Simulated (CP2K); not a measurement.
**C2H7Bi (BiH2Et): GFN1-xTB**

Aim: the energy change on altering one bond length of C2H7Bi (BiH2Et) at GFN1-xTB, from 2 runs. 

The calculation is run with CP2K 2026.2.

3 further runs of the same task are left out: 1 that didn't finish, 2 set aside as unsound or not needed.

### Step 1. Starting point

C2H7Bi: 10 atoms, total charge 0, spin state singlet. As SMILES, `[H][Bi]([H])[CH2]C`. Geometry: a GFN2-xTB relaxation, a rough one for these elements and not checked as a minimum. This is one conformer, not always the lowest.

Bond lengths: Bi1–C4 2.292 Å, C4–C5 1.519 Å, Bi1–H2 1.776 Å, Bi1–H3 1.776 Å, C4–H6 1.085 Å, C4–H7 1.084 Å, C5–H8 1.091 Å, C5–H9 1.089 Å, C5–H10 1.089 Å. Some angles: Bi1–C4–C5 111.8°, Bi1–C4–H6 107.8°, Bi1–C4–H7 107.9°, C5–C4–H6 110.3°, C5–C4–H7 110.6°, H2–Bi1–C4 91.8°, H3–Bi1–C4 92.5°, C4–C5–H8 110.8°, C4–C5–H9 110.9°, C4–C5–H10 110.9°.

### Step 2. A single-point energy at GFN1-xTB

The input, run.inp:

```
&global
   project_name run
   run_type ENERGY
   print_level MEDIUM
&end global
&force_eval
   method QUICKSTEP
   &dft
      &qs
         method XTB
         eps_default 1.0E-10
         &xtb
            gfn_type TBLITE
            &tblite
               method GFN1
            &end tblite
            check_atomic_charges F
         &end xtb
      &end qs
      &poisson
         periodic NONE
         poisson_solver ANALYTIC
      &end poisson
      &scf
         scf_guess ATOMIC
         eps_scf 1.0E-06
         max_scf 150
         added_mos 4
         &diagonalization
            algorithm STANDARD
         &end diagonalization
         &mixing
            method DIRECT_P_MIXING
            alpha 0.4
         &end mixing
         &smear ON
            method FERMI_DIRAC
            electronic_temperature [K] 300
         &end smear
      &end scf
      &print
         &moments
            periodic F
            reference COM
            max_moment 1
         &end moments
         &mo ON
            energies T
            occupation_numbers T
            ndigits 6
            &each
               qs_scf 0
            &end each
            add_last NUMERIC
         &end mo
         &hirshfeld OFF
         &end hirshfeld
      &end print
   &end dft
   &subsys
      &cell
         abc 14.3 14.5 12.6
         periodic NONE
      &end cell
      &coord
         Bi     1.061340     1.456820     0.763890
         H      2.508900     1.425240    -0.264660
         H      0.382550     2.685290    -0.323830
         C      0.102200    -0.261470    -0.412120
         C     -0.950680    -0.987810     0.407350
         H      0.892460    -0.946320    -0.703140
         H     -0.335700     0.153780    -1.312600
         H     -1.395670    -1.801680    -0.166340
         H     -0.515420    -1.414530     1.310350
         H     -1.749980    -0.309320     0.701100
      &end coord
      &topology
         &center_coordinates
         &end center_coordinates
      &end topology
   &end subsys
&end force_eval
```

Command:

```bash
$ OMP_NUM_THREADS=1 cp2k.psmp -i run.inp > run.out 2>&1
```

Standard output, shortened:

```text
CP2K| version string:                                       CP2K version 2026.2
[...]
 GLOBAL| Method name                                                        CP2K
[...]
 GLOBAL| Run type                                                         ENERGY
[...]
                             - Atoms:                                         10
[...]
                             - Spherical basis functions:                     26
[...]
 Number of electrons:                                                         20
[...]
  *** SCF run converged in    12 steps ***
[...]
  Fermi energy:                                                -0.15725287296375
[...]
 TB_DIPOLE| Moment [Debye]          0.48189515       0.81964774       2.34952597
 TB_DIPOLE| Derivative [a.u.]       0.00000000       0.00000000       0.00000000
[...]
 ENERGY| Total FORCE_EVAL ( QS ) energy [hartree]            -10.210479636265745
[...]
```

Run time: 0.22 s. Hardware: 1 thread of Arm Neoverse V2, shared host.

### Step 3. The distorted shape at the same level

The input, molecule.inp:

```
&GLOBAL
   PROJECT molecule
   RUN_TYPE ENERGY
   PRINT_LEVEL MEDIUM
&END GLOBAL

&FORCE_EVAL
   METHOD QUICKSTEP
   &DFT
      &QS
         METHOD XTB
         EPS_DEFAULT 1.0E-10
         &XTB
            GFN_TYPE TBLITE
            &TBLITE
               METHOD GFN1
            &END TBLITE
            CHECK_ATOMIC_CHARGES F
         &END XTB
      &END QS
      &POISSON
         PERIODIC NONE
         POISSON_SOLVER ANALYTIC
      &END POISSON
      &SCF
         SCF_GUESS ATOMIC
         EPS_SCF 1.0E-06
         MAX_SCF 150
         ADDED_MOS 4
         &DIAGONALIZATION
            ALGORITHM STANDARD
         &END DIAGONALIZATION
         &MIXING
            METHOD DIRECT_P_MIXING
            ALPHA 0.4
         &END MIXING
         &SMEAR ON
            METHOD FERMI_DIRAC
            ELECTRONIC_TEMPERATURE [K] 300
         &END SMEAR
      &END SCF
      &PRINT
         &MOMENTS
            PERIODIC F
            REFERENCE COM
            MAX_MOMENT 1
         &END MOMENTS
         &MO ON
            ENERGIES T
            OCCUPATION_NUMBERS T
            NDIGITS 6
            &EACH
               QS_SCF 0
            &END EACH
            ADD_LAST NUMERIC
         &END MO
         &HIRSHFELD OFF
         &END HIRSHFELD
      &END PRINT
   &END DFT
   &SUBSYS
      &CELL
         ABC 14.3 14.6 12.6
         PERIODIC NONE
      &END CELL
      &COORD
         Bi     1.129202     1.334004     0.872635
         H      2.576762     1.302424    -0.155915
         H      0.382550     2.685290    -0.323830
         C      0.170062    -0.384286    -0.303375
         C     -0.882818    -1.110626     0.516095
         H      0.960322    -1.069136    -0.594395
         H     -0.267838     0.030964    -1.203855
         H     -1.327808    -1.924496    -0.057595
         H     -0.447558    -1.537346     1.419095
         H     -1.682118    -0.432136     0.809845
      &END COORD
      &TOPOLOGY
         &CENTER_COORDINATES
         &END CENTER_COORDINATES
      &END TOPOLOGY
   &END SUBSYS
&END FORCE_EVAL
```

Command:

```bash
$ OMP_NUM_THREADS=1 cp2k.psmp -i molecule.inp > molecule.out 2>&1
```

Standard output, shortened:

```text
CP2K| version string:                                       CP2K version 2026.2
[...]
 GLOBAL| Method name                                                        CP2K
[...]
 GLOBAL| Run type                                                         ENERGY
[...]
                             - Atoms:                                         10
[...]
                             - Spherical basis functions:                     26
[...]
 Number of electrons:                                                         20
[...]
  *** SCF run converged in    12 steps ***
[...]
  Fermi energy:                                                -0.16017564578736
[...]
 TB_DIPOLE| Moment [Debye]          0.62631479       0.47543278       2.54953073
 TB_DIPOLE| Derivative [a.u.]       0.00000000       0.00000000       0.00000000
[...]
 ENERGY| Total FORCE_EVAL ( QS ) energy [hartree]            -10.204868744284701
[...]
```

It took 0.22 s on 1 thread of Arm Neoverse V2, shared host.

### Step 4. Outcome

Level: GFN1-xTB.

| quantity | value |
| --- | --- |
| first shape: total energy | -10.21048 Eh |
| first shape: dipole moment (from atomic charges alone) | 2.53 D |
| first shape: HOMO energy | -10.35 eV |
| first shape: LUMO energy | -3.38 eV |
| first shape: HOMO–LUMO gap | 6.97 eV |
| distorted shape: total energy | -10.20487 Eh |
| distorted shape: dipole moment (from atomic charges alone) | 2.67 D |
| distorted shape: HOMO energy | -10.43 eV |
| distorted shape: LUMO energy | -3.46 eV |
| distorted shape: HOMO–LUMO gap | 6.97 eV |
| energy change with the Bi1–H3 bond stretched from 1.776 to 1.953 Å | 0.153 eV |

With the Bi1–H3 bond stretched from 1.776 to 1.953 Å the energy rises by 0.15 eV (3.5 kcal/mol). The first shape isn't relaxed at this level, so the change isn't measured from a minimum. The dipole (first shape) comes from point charges on the atoms alone, without atomic dipoles, so it is partial. The dipole (distorted shape) comes from point charges on the atoms alone, without atomic dipoles, so it is partial.
